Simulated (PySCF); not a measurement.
# CH₈ClPSi₂: core binding energies at several levels of theory, part 2 of 4

PySCF 2.14.0. Atoms count from 0. The steps go on from the part before.

## Step 5: Core-electron binding energies: PBE0, X2C

The job: settings as JSON, then the geometry in Å.

```
{"job": {"kind": "xps", "xc": "PBE0"}, "charge": 0, "multiplicity": 1}
Si     0.355748     0.898149     1.496780
C      1.248742     2.322090     0.640342
Si     3.093299     2.442637     0.916106
P      4.121577     0.635851     0.043335
Cl     3.438811     2.652612     2.957825
H     -1.093115     0.912580     1.130859
H      0.484189     1.015737     2.978405
H      0.941010    -0.408526     1.064544
H      0.788669     3.268186     0.974913
H      1.080284     2.246074    -0.448621
H      3.665015     3.650552     0.253730
H      3.740665    -0.220633     1.120735
H      5.382964     0.969845     0.624719
```

Level: delta-SCF UKS PBE0, pcX-2 on the ionised atom, pcseg-1 elsewhere, spin-free X2C.

The program printed:

```text
ground state, core basis on atom 0 (Si), 168 functions
  cycle   1  E = -1426.03532976  |g| = 3.46e-01
  cycle   2  E = -1426.03011158  |g| = 3.70e-01
  cycle   3  E = -1426.06938460  |g| = 3.26e-02
  cycle   4  E = -1426.06965261  |g| = 1.41e-02
  cycle   5  E = -1426.06970933  |g| = 3.55e-03
  cycle   6  E = -1426.06971380  |g| = 7.96e-04
  cycle   7  E = -1426.06971356  |g| = 1.12e-04
  E(ground) = -1426.07030048 Eh
hole in Si 1s of atom 0
  cycle   1  E = -1357.20853743  |g| = 4.38e+00
  cycle   2  E = -1357.70760863  |g| = 1.84e+00
  cycle   3  E = -1358.18661186  |g| = 4.43e-01
  cycle   4  E = -1358.27584683  |g| = 1.39e-01
  cycle   5  E = -1358.28721967  |g| = 3.13e-02
  cycle   6  E = -1358.28775323  |g| = 9.22e-03
  cycle   7  E = -1358.28779992  |g| = 1.84e-03
  cycle   8  E = -1358.28780247  |g| = 3.37e-04
  E(ion) = -1358.28840408 Eh   <S^2> = 0.7519   hole on atom = 1.000   binding energy = 1844.439 eV
hole in Si 2p of atom 0
  cycle   1  E = -1421.81893400  |g| = 1.22e+00
  cycle   2  E = -1421.90360019  |g| = 8.73e-01
  cycle   3  E = -1422.13953596  |g| = 1.12e-01
  cycle   4  E = -1422.14668666  |g| = 4.13e-02
  cycle   5  E = -1422.14758575  |g| = 1.58e-02
  cycle   6  E = -1422.14773111  |g| = 2.37e-03
  cycle   7  E = -1422.14773451  |g| = 7.52e-04
  cycle   8  E = -1422.14773500  |g| = 2.70e-04
  E(ion) = -1422.14833393 Eh   <S^2> = 0.7529   hole on atom = 1.002   binding energy = 106.722 eV
  2p3/2 = 106.520 eV   2p1/2 = 107.136 eV
ground state, core basis on atom 1 (C), 157 functions
  cycle   1  E = -1426.00467031  |g| = 5.84e-02
  cycle   2  E = -1426.00465929  |g| = 1.65e-02
  cycle   3  E = -1426.00465268  |g| = 1.75e-02
  cycle   4  E = -1426.00474140  |g| = 1.38e-03
  cycle   5  E = -1426.00474094  |g| = 1.10e-04
  E(ground) = -1426.00518524 Eh
hole in C 1s of atom 1
  cycle   1  E = -1414.77390595  |g| = 1.52e+00
  cycle   2  E = -1414.25460512  |g| = 1.70e+00
  cycle   3  E = -1415.32003533  |g| = 2.72e-01
  cycle   4  E = -1415.35136076  |g| = 8.06e-02
  cycle   5  E = -1415.35510494  |g| = 2.48e-02
  cycle   6  E = -1415.35547600  |g| = 3.49e-03
  cycle   7  E = -1415.35548734  |g| = 1.56e-03
  cycle   8  E = -1415.35549075  |g| = 5.62e-04
  cycle   9  E = -1415.35548948  |g| = 2.24e-04
  E(ion) = -1415.35584399 Eh   <S^2> = 0.7635   hole on atom = 1.000   binding energy = 289.783 eV
ground state, core basis on atom 2 (Si), 168 functions
  cycle   1  E = -1426.07392727  |g| = 2.09e-01
  cycle   2  E = -1426.07391623  |g| = 3.70e-02
  cycle   3  E = -1426.07389372  |g| = 3.37e-02
  cycle   4  E = -1426.07417111  |g| = 3.25e-03
  cycle   5  E = -1426.07417542  |g| = 4.31e-04
  E(ground) = -1426.07417850 Eh
hole in Si 1s of atom 2
  cycle   1  E = -1357.16888664  |g| = 4.39e+00
  cycle   2  E = -1357.18546009  |g| = 2.12e+00
  cycle   3  E = -1357.73751387  |g| = 8.92e-01
  cycle   4  E = -1358.21182427  |g| = 2.87e-01
  cycle   5  E = -1358.26372551  |g| = 4.49e-02
  cycle   6  E = -1358.26434131  |g| = 2.73e-02
  cycle   7  E = -1358.26478080  |g| = 3.62e-03
  cycle   8  E = -1358.26478656  |g| = 8.19e-04
  cycle   9  E = -1358.26478688  |g| = 2.73e-04
  E(ion) = -1358.26469419 Eh   <S^2> = 0.7521   hole on atom = 1.000   binding energy = 1845.190 eV
hole in Si 2p of atom 2
  cycle   1  E = -1421.78196339  |g| = 1.23e+00
  cycle   2  E = -1421.53707042  |g| = 1.20e+00
  cycle   3  E = -1422.06465304  |g| = 3.06e-01
  cycle   4  E = -1422.12433524  |g| = 6.87e-02
  cycle   5  E = -1422.12706098  |g| = 1.92e-02
  cycle   6  E = -1422.12728903  |g| = 4.33e-03
  cycle   7  E = -1422.12729996  |g| = 1.08e-03
  cycle   8  E = -1422.12730140  |g| = 4.10e-04
  E(ion) = -1422.12719865 Eh   <S^2> = 0.7529   hole on atom = 1.002   binding energy = 107.403 eV
  2p3/2 = 107.142 eV   2p1/2 = 107.762 eV
ground state, core basis on atom 3 (P), 168 functions
  cycle   1  E = -1426.09841210  |g| = 2.41e-01
  cycle   2  E = -1426.09849627  |g| = 2.25e-02
  cycle   3  E = -1426.09851067  |g| = 1.32e-02
  cycle   4  E = -1426.09854161  |g| = 3.04e-03
  cycle   5  E = -1426.09854621  |g| = 2.99e-04
  E(ground) = -1426.09892562 Eh
hole in P 1s of atom 3
  cycle   1  E = -1346.03045160  |g| = 4.76e+00
  cycle   2  E = -1346.42288963  |g| = 1.98e+00
  cycle   3  E = -1346.94742486  |g| = 6.36e-01
  cycle   4  E = -1347.15062886  |g| = 2.08e-01
  cycle   5  E = -1347.17748427  |g| = 4.07e-02
  cycle   6  E = -1347.17834907  |g| = 1.18e-02
  cycle   7  E = -1347.17842601  |g| = 3.92e-03
  cycle   8  E = -1347.17843613  |g| = 4.58e-04
  E(ion) = -1347.17864522 Eh   <S^2> = 0.7518   hole on atom = 1.000   binding energy = 2147.530 eV
hole in P 2p of atom 3
  cycle   1  E = -1420.70470270  |g| = 1.36e+00
  cycle   2  E = -1420.73537584  |g| = 1.03e+00
  cycle   3  E = -1421.07116855  |g| = 1.67e-01
  cycle   4  E = -1421.08741938  |g| = 6.85e-02
  cycle   5  E = -1421.09021081  |g| = 1.81e-02
  cycle   6  E = -1421.09040320  |g| = 3.04e-03
  cycle   7  E = -1421.09040856  |g| = 7.94e-04
  cycle   8  E = -1421.09040829  |g| = 2.76e-04
  E(ion) = -1421.09062259 Eh   <S^2> = 0.7527   hole on atom = 1.002   binding energy = 136.283 eV
  2p3/2 = 136.045 eV   2p1/2 = 136.926 eV
ground state, core basis on atom 4 (Cl), 168 functions
  cycle   1  E = -1426.18968593  |g| = 3.23e-01
  cycle   2  E = -1426.18982791  |g| = 3.02e-02
  cycle   3  E = -1426.18984573  |g| = 1.87e-02
  cycle   4  E = -1426.18991137  |g| = 4.72e-03
  cycle   5  E = -1426.18991816  |g| = 8.06e-04
  cycle   6  E = -1426.18991779  |g| = 1.33e-04
  E(ground) = -1426.19013057 Eh
hole in Cl 1s of atom 4
  cycle   1  E = -1321.10778979  |g| = 5.51e+00
  cycle   2  E = -1321.72449089  |g| = 2.01e+00
  cycle   3  E = -1322.20060013  |g| = 5.81e-01
  cycle   4  E = -1322.33559563  |g| = 2.02e-01
  cycle   5  E = -1322.36286367  |g| = 6.32e-02
  cycle   6  E = -1322.36529187  |g| = 8.83e-03
  cycle   7  E = -1322.36533206  |g| = 3.65e-03
  cycle   8  E = -1322.36534059  |g| = 3.42e-04
  E(ion) = -1322.36551704 Eh   <S^2> = 0.7512   hole on atom = 1.000   binding energy = 2825.212 eV
hole in Cl 2p of atom 4
  cycle   1  E = -1418.15883600  |g| = 1.66e+00
  cycle   2  E = -1418.26583751  |g| = 1.13e+00
  cycle   3  E = -1418.60057332  |g| = 1.96e-01
  cycle   4  E = -1418.62222082  |g| = 1.01e-01
  cycle   5  E = -1418.62961308  |g| = 1.88e-02
  cycle   6  E = -1418.62977808  |g| = 3.83e-03
  cycle   7  E = -1418.62978503  |g| = 7.86e-04
  cycle   8  E = -1418.62978662  |g| = 3.16e-04
  E(ion) = -1418.62992813 Eh   <S^2> = 0.7524   hole on atom = 1.001   binding energy = 205.724 eV
  2p3/2 = 205.086 eV   2p1/2 = 206.731 eV
```

Wall time 82 s (1 thread of Arm Neoverse V2, shared host); peak memory 0.74 GiB.

The holes in one table. −ε is the ground-state orbital energy:

```tsv
hole	stands for	environment	ΔSCF (eV; 2p as the shell's mean)	−ε (eV)	⟨S²⟩
Si1s on Si0	Si0	silicon bonded to C, 3 H	1844.44	1806.8	0.752
Si2p on Si0	Si0	silicon bonded to C, 3 H	106.73	99.7	0.753
C1s on C1	C1	sp3 CH2 bonded to 2 Si	289.78	278.6	0.763
Si1s on Si2	Si2	silicon bonded to C, Cl, P, H	1845.19	1808.0	0.752
Si2p on Si2	Si2	silicon bonded to C, Cl, P, H	107.35	100.8	0.753
P1s on P3	P3	phosphorus bonded to Si, 2 H	2147.53	2106.6	0.752
P2p on P3	P3	phosphorus bonded to Si, 2 H	136.34	129.1	0.753
Cl1s on Cl4	Cl4	chlorine bonded to Si	2825.21	2776.9	0.751
Cl2p on Cl4	Cl4	chlorine bonded to Si	205.63	197.4	0.752
```

With the spin-orbit splitting: Si0 2p3/2 106.52, 2p1/2 107.14 eV; Si2 2p3/2 107.14, 2p1/2 107.76 eV; P3 2p3/2 136.05, 2p1/2 136.93 eV; Cl4 2p3/2 205.09, 2p1/2 206.73 eV. The table gives each 2p level as the mean over the whole 2p shell (two parts 2p3/2, one part 2p1/2), which differs a little from the single hole in the log.

## Step 6: Core-electron binding energies: PBE, X2C

Same as in step 5 but for these lines:

```diff
@@ -1,2 +1,2 @@
-{"job": {"kind": "xps", "xc": "PBE0"}, "charge": 0, "multiplicity": 1}
+{"job": {"kind": "xps", "xc": "PBE"}, "charge": 0, "multiplicity": 1}
 Si     0.355748     0.898149     1.496780
```

With the program's defaults for keys left out, this is: delta-SCF UKS PBE, pcX-2 on the ionised atom, pcseg-1 elsewhere, spin-free X2C.

The program printed:

```text
ground state, core basis on atom 0 (Si), 168 functions
  cycle   1  E = -1425.88327361  |g| = 4.60e-01
  cycle   2  E = -1425.80297562  |g| = 6.92e-01
  cycle   3  E = -1425.94092266  |g| = 8.01e-02
  cycle   4  E = -1425.94280154  |g| = 2.76e-02
  cycle   5  E = -1425.94302427  |g| = 9.95e-03
  cycle   6  E = -1425.94305805  |g| = 2.18e-03
  cycle   7  E = -1425.94305581  |g| = 3.57e-04
  E(ground) = -1425.94379487 Eh
hole in Si 1s of atom 0
  cycle   1  E = -1357.11466796  |g| = 4.42e+00
  cycle   2  E = -1355.20032459  |g| = 2.74e+00
  cycle   3  E = -1346.43290783  |g| = 2.63e+00
  cycle   4  E = -1357.48977559  |g| = 8.52e-01
  cycle   5  E = -1358.02373912  |g| = 5.01e-01
  cycle   6  E = -1358.17351893  |g| = 1.94e-01
  cycle   7  E = -1358.20015933  |g| = 6.67e-02
  cycle   8  E = -1358.20251404  |g| = 3.09e-02
  cycle   9  E = -1358.20302580  |g| = 1.55e-02
  cycle  10  E = -1358.20318686  |g| = 2.56e-03
  cycle  11  E = -1358.20319188  |g| = 8.01e-04
  cycle  12  E = -1358.20319224  |g| = 2.51e-04
  E(ion) = -1358.20395505 Eh   <S^2> = 0.7515   hole on atom = 1.000   binding energy = 1843.295 eV
hole in Si 2p of atom 0
  cycle   1  E = -1421.70113508  |g| = 1.23e+00
  cycle   2  E = -1420.03683095  |g| = 1.63e+00
  cycle   3  E = -1421.75445722  |g| = 5.82e-01
  cycle   4  E = -1422.01850207  |g| = 1.41e-01
  cycle   5  E = -1422.02074466  |g| = 1.44e-01
  cycle   6  E = -1422.03248869  |g| = 2.87e-02
  cycle   7  E = -1422.03297576  |g| = 9.27e-03
  cycle   8  E = -1422.03303670  |g| = 2.79e-03
  cycle   9  E = -1422.03304229  |g| = 5.89e-04
  cycle  10  E = -1422.03304325  |g| = 1.53e-04
  E(ion) = -1422.03380187 Eh   <S^2> = 0.7518   hole on atom = 1.002   binding energy = 106.396 eV
  2p3/2 = 106.193 eV   2p1/2 = 106.817 eV
ground state, core basis on atom 1 (C), 157 functions
  cycle   1  E = -1425.87688419  |g| = 7.36e-02
  cycle   2  E = -1425.87672880  |g| = 3.08e-02
  cycle   3  E = -1425.87661146  |g| = 3.75e-02
  cycle   4  E = -1425.87701538  |g| = 5.37e-03
  cycle   5  E = -1425.87702711  |g| = 4.40e-04
  E(ground) = -1425.87757266 Eh
hole in C 1s of atom 1
  cycle   1  E = -1414.65796507  |g| = 1.53e+00
  cycle   2  E = -1412.79674594  |g| = 2.38e+00
  cycle   3  E = -1415.13494086  |g| = 4.05e-01
  cycle   4  E = -1415.18471048  |g| = 2.83e-01
  cycle   5  E = -1415.23716074  |g| = 8.53e-02
  cycle   6  E = -1415.24132561  |g| = 1.39e-02
  cycle   7  E = -1415.24143956  |g| = 5.14e-03
  cycle   8  E = -1415.24145754  |g| = 2.02e-03
  cycle   9  E = -1415.24145986  |g| = 6.57e-04
  cycle  10  E = -1415.24146127  |g| = 2.15e-04
  E(ion) = -1415.24189552 Eh   <S^2> = 0.7611   hole on atom = 1.000   binding energy = 289.412 eV
ground state, core basis on atom 2 (Si), 168 functions
  cycle   1  E = -1425.94681479  |g| = 2.68e-01
  cycle   2  E = -1425.94653485  |g| = 5.78e-02
  cycle   3  E = -1425.94593412  |g| = 6.77e-02
  cycle   4  E = -1425.94712977  |g| = 9.05e-03
  cycle   5  E = -1425.94715528  |g| = 7.43e-04
  cycle   6  E = -1425.94715873  |g| = 2.51e-04
  E(ground) = -1425.94711024 Eh
hole in Si 1s of atom 2
  cycle   1  E = -1357.07808603  |g| = 4.42e+00
  cycle   2  E = -1356.00039379  |g| = 2.75e+00
  cycle   3  E = -1356.67974751  |g| = 1.39e+00
  cycle   4  E = -1357.97446796  |g| = 5.66e-01
  cycle   5  E = -1358.16159299  |g| = 1.92e-01
  cycle   6  E = -1358.17431645  |g| = 1.19e-01
  cycle   7  E = -1358.18276221  |g| = 2.02e-02
  cycle   8  E = -1358.18303818  |g| = 4.62e-03
  cycle   9  E = -1358.18305201  |g| = 1.48e-03
  cycle  10  E = -1358.18305199  |g| = 5.84e-04
  cycle  11  E = -1358.18305193  |g| = 1.10e-04
  E(ion) = -1358.18288657 Eh   <S^2> = 0.7516   hole on atom = 1.000   binding energy = 1843.958 eV
hole in Si 2p of atom 2
  cycle   1  E = -1421.66652159  |g| = 1.24e+00
  cycle   2  E = -1420.74056072  |g| = 1.69e+00
  cycle   3  E = -1421.85159870  |g| = 4.76e-01
  cycle   4  E = -1421.99789644  |g| = 1.61e-01
  cycle   5  E = -1422.01286383  |g| = 5.72e-02
  cycle   6  E = -1422.01475972  |g| = 1.65e-02
  cycle   7  E = -1422.01491674  |g| = 3.61e-03
  cycle   8  E = -1422.01492601  |g| = 1.13e-03
  cycle   9  E = -1422.01492764  |g| = 2.51e-04
  E(ion) = -1422.01474726 Eh   <S^2> = 0.7518   hole on atom = 1.002   binding energy = 107.005 eV
  2p3/2 = 106.731 eV   2p1/2 = 107.359 eV
ground state, core basis on atom 3 (P), 168 functions
  cycle   1  E = -1425.97144460  |g| = 3.09e-01
  cycle   2  E = -1425.97147819  |g| = 3.97e-02
  cycle   3  E = -1425.97135620  |g| = 3.58e-02
  cycle   4  E = -1425.97166483  |g| = 1.07e-02
  cycle   5  E = -1425.97170123  |g| = 1.35e-03
  cycle   6  E = -1425.97170234  |g| = 3.35e-04
  E(ground) = -1425.97215356 Eh
hole in P 1s of atom 3
  cycle   1  E = -1345.94192335  |g| = 4.79e+00
  cycle   2  E = -1341.67111084  |g| = 3.22e+00
  cycle   3  E = -1328.80979220  |g| = 3.29e+00
  cycle   4  E = -1346.83212786  |g| = 5.87e-01
  cycle   5  E = -1346.43829727  |g| = 9.80e-01
  cycle   6  E = -1347.08124367  |g| = 1.66e-01
  cycle   7  E = -1347.08773811  |g| = 1.31e-01
  cycle   8  E = -1347.09844511  |g| = 1.92e-02
  cycle   9  E = -1347.09868048  |g| = 6.41e-03
  cycle  10  E = -1347.09870465  |g| = 1.89e-03
  cycle  11  E = -1347.09870558  |g| = 7.34e-04
  cycle  12  E = -1347.09870518  |g| = 1.72e-04
  E(ion) = -1347.09893561 Eh   <S^2> = 0.7514   hole on atom = 1.000   binding energy = 2146.250 eV
hole in P 2p of atom 3
  cycle   1  E = -1420.58957135  |g| = 1.37e+00
  cycle   2  E = -1417.55938333  |g| = 2.19e+00
  cycle   3  E = -1420.64534845  |g| = 6.15e-01
  cycle   4  E = -1420.94992429  |g| = 2.16e-01
  cycle   5  E = -1420.96975285  |g| = 1.08e-01
  cycle   6  E = -1420.97782930  |g| = 2.36e-02
  cycle   7  E = -1420.97817296  |g| = 7.98e-03
  cycle   8  E = -1420.97820714  |g| = 2.74e-03
  cycle   9  E = -1420.97821152  |g| = 4.76e-04
  E(ion) = -1420.97844508 Eh   <S^2> = 0.7517   hole on atom = 1.002   binding energy = 135.886 eV
  2p3/2 = 135.655 eV   2p1/2 = 136.547 eV
ground state, core basis on atom 4 (Cl), 168 functions
  cycle   1  E = -1426.06361140  |g| = 4.13e-01
  cycle   2  E = -1426.06372889  |g| = 4.75e-02
  cycle   3  E = -1426.06365356  |g| = 3.86e-02
  cycle   4  E = -1426.06396265  |g| = 1.15e-02
  cycle   5  E = -1426.06399572  |g| = 3.11e-03
  cycle   6  E = -1426.06400049  |g| = 4.95e-04
  E(ground) = -1426.06426629 Eh
hole in Cl 1s of atom 4
  cycle   1  E = -1321.02693507  |g| = 5.56e+00
  cycle   2  E = -1320.77908718  |g| = 2.54e+00
  cycle   3  E = -1321.10970361  |g| = 1.41e+00
  cycle   4  E = -1322.22354856  |g| = 3.02e-01
  cycle   5  E = -1322.26713007  |g| = 1.86e-01
  cycle   6  E = -1322.29321292  |g| = 4.80e-02
  cycle   7  E = -1322.29440683  |g| = 1.79e-02
  cycle   8  E = -1322.29460493  |g| = 3.36e-03
  cycle   9  E = -1322.29461226  |g| = 1.74e-03
  cycle  10  E = -1322.29461448  |g| = 3.61e-04
  E(ion) = -1322.29482054 Eh   <S^2> = 0.7509   hole on atom = 1.000   binding energy = 2823.710 eV
hole in Cl 2p of atom 4
  cycle   1  E = -1418.04556429  |g| = 1.67e+00
  cycle   2  E = -1417.46538766  |g| = 1.61e+00
  cycle   3  E = -1418.30463395  |g| = 5.07e-01
  cycle   4  E = -1418.48665088  |g| = 2.13e-01
  cycle   5  E = -1418.51794665  |g| = 7.32e-02
  cycle   6  E = -1418.52041950  |g| = 2.18e-02
  cycle   7  E = -1418.52068462  |g| = 6.30e-03
  cycle   8  E = -1418.52070407  |g| = 3.03e-03
  cycle   9  E = -1418.52070844  |g| = 3.72e-04
  E(ion) = -1418.52086811 Eh   <S^2> = 0.7514   hole on atom = 1.001   binding energy = 205.266 eV
  2p3/2 = 204.602 eV   2p1/2 = 206.262 eV
```

Wall time 39 s (1 thread of Arm Neoverse V2, shared host); peak memory 0.62 GiB.

Binding energies by hole, beside the orbital energy of the ground state; the difference holds orbital relaxation and, for a density functional, its self-interaction error:

```tsv
hole	stands for	environment	ΔSCF (eV; 2p as the shell's mean)	−ε (eV)	⟨S²⟩
Si1s on Si0	Si0	silicon bonded to C, 3 H	1843.29	1783.6	0.751
Si2p on Si0	Si0	silicon bonded to C, 3 H	106.40	94.2	0.752
C1s on C1	C1	sp3 CH2 bonded to 2 Si	289.41	269.4	0.761
Si1s on Si2	Si2	silicon bonded to C, Cl, P, H	1843.96	1784.7	0.752
Si2p on Si2	Si2	silicon bonded to C, Cl, P, H	106.94	95.2	0.752
P1s on P3	P3	phosphorus bonded to Si, 2 H	2146.25	2081.6	0.751
P2p on P3	P3	phosphorus bonded to Si, 2 H	135.95	123.0	0.752
Cl1s on Cl4	Cl4	chlorine bonded to Si	2823.71	2748.3	0.751
Cl2p on Cl4	Cl4	chlorine bonded to Si	205.16	190.0	0.751
```

With the spin-orbit splitting: Si0 2p3/2 106.19, 2p1/2 106.82 eV; Si2 2p3/2 106.73, 2p1/2 107.36 eV; P3 2p3/2 135.66, 2p1/2 136.55 eV; Cl4 2p3/2 204.60, 2p1/2 206.26 eV. The table gives each 2p level as the mean over the whole 2p shell (two parts 2p3/2, one part 2p1/2), which differs a little from the single hole in the log.

(Continued in part 3 of 4.)
